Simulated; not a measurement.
# HfTe: the cost of one run

Program: an electronic-structure code. Level of theory: DFT PBE, scalar-relativistic, plane waves, PAW. These are calculated values, not measurements.

## Step 1: Starting point

Symmetry: Pm-3m, No. 221, cubic system. The conventional cell has a = 3.777 Å, b = 3.777 Å, c = 3.777 Å, α = 90.00°, β = 90.00°, γ = 90.00°. Hf (site symmetry m-3m) is surrounded by 8 Te at 3.27 Å. Te (site symmetry m-3m) is surrounded by 8 Hf at 3.27 Å.

As a file:

```
CELL_PARAMETERS angstrom
3.77667 0.00000 0.00000
0.00000 3.77667 0.00000
0.00000 0.00000 3.77667
ATOMIC_POSITIONS crystal
Hf 0.00000 0.00000 0.00000
Te 0.50000 0.50000 0.50000
```

This is candidate A: caesium chloride type (Pm-3m, No. 221).

(A quick probe on a coarse mesh, which set the mesh and smearing, is not shown.)

## Step 3: Rough relaxation on the coarse mesh (candidate A)

input.yaml reads:

```yaml
crystal:
  lattice:
    - [3.7766682727, 0.0, 0.0]
    - [0.0, 3.7766682727, 0.0]
    - [0.0, 0.0, 3.7766682727]
  atoms:
    - { symbol: Hf, position: [0.0, 0.0, 0.0] }
    - { symbol: Te, position: [0.5, 0.5, 0.5] }
basis:
  ecutwfc: 420
kpoints:
  mp_grid: { grid: [4, 4, 4] }
hamiltonian:
  xc: pbe
scf:
  occupations: { method: gaussian, width: 0.1 }
  lower_state_search: "off"
output:
  forces: true
  stress: true
  eigenvalues: true
relax:
  adjacent_minimum: "off"
  f_tol: 0.04
  max_steps: 70
  cell: { stress_tol: 0.4 }
```

Run with:

```console
> dft run input.yaml --threads 1 --pin off --max-ram 2560MiB --backend cpu --events-out ev --progress --plain --runs-dir out
```

What time and memory should one allow on 1 thread of an x86-64 CPU, shared host?

About 12 s, with a peak of 0.35 GiB.
